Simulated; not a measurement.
Task: a rigid scan of one bond angle of BrFHOSi, SMILES O[Si](F)Br, with the program's Python interface. Give the script and its output.

```xyz
5

O    -0.8634    0.5848    0.6268
Si    0.5867   -0.0667    0.4860
F     0.3006   -1.6293    0.2517
Br    1.5829    0.7513   -1.3633
H    -1.5568    0.2862   -0.0426
```

The script, `bend_brfhosi.py`:
```python
"""Energy of BrFHOSi against one bond angle."""

import dft as az
from ase import Atoms

atoms = Atoms(["O", "Si", "F", "Br", "H"], positions=[
    [-0.8634, 0.5848, 0.6268],
    [0.5867, -0.0667, 0.486],
    [0.3006, -1.6293, 0.2517],
    [1.5829, 0.7513, -1.3633],
    [-1.5568, 0.2862, -0.0426],
])

# start the scan from a relaxed geometry
first = (
    az.Crystal.molecule_from_ase(atoms).calculation()
    .basis(gaussian="def2-SVP")  # the orbital basis, by name
    .spin("collinear", total=1)  # spin-polarised run
    .functional("pbe0")
    .relax(force_tolerance=0.02, max_steps=80)
)
atoms.positions = first.run(threads=1, pin="off").report["positions_ang"]

rows = []
for angle in [85, 95, 105, 115, 125, 140, 160]:
    bent = atoms.copy()
    bent.set_angle(1, 0, 4, angle, indices=[4])
    base = (
        az.Crystal.molecule_from_ase(bent).calculation()
        .basis(gaussian="def2-SVP")  # atom-centred Gaussian functions
        .correlation("MP2")  # correlation on top of the mean field
        .spin("collinear", total=1)  # two spin channels
    )
    rows.append((angle, base.run(threads=1, pin="off").report["free_energy_ev"]))
floor = min(e for _, e in rows)
for angle, e in rows:
    print(f"angle Si1-O0-H4 = {angle:3d} deg   {1000 * (e - floor):9.1f} meV")
```

```console
$ python bend_brfhosi.py
angle Si1-O0-H4 =  85 deg       441.7 meV
angle Si1-O0-H4 =  95 deg       177.5 meV
angle Si1-O0-H4 = 105 deg        43.4 meV
angle Si1-O0-H4 = 115 deg         0.0 meV
angle Si1-O0-H4 = 125 deg        18.9 meV
angle Si1-O0-H4 = 140 deg       115.5 meV
angle Si1-O0-H4 = 160 deg       269.4 meV
```

Caveats:
- The scan is rigid, and the energies are electronic, in a modest basis. The zero is the lowest point of the grid, which needn't be the minimum.
- The start is relaxed with a density functional and scanned with the wavefunction method, so it isn't exactly that method's minimum.
- The whole script took 2.8 min on 1 thread of Arm Neoverse V1, with other jobs on the host, peak memory 0.31 GiB.
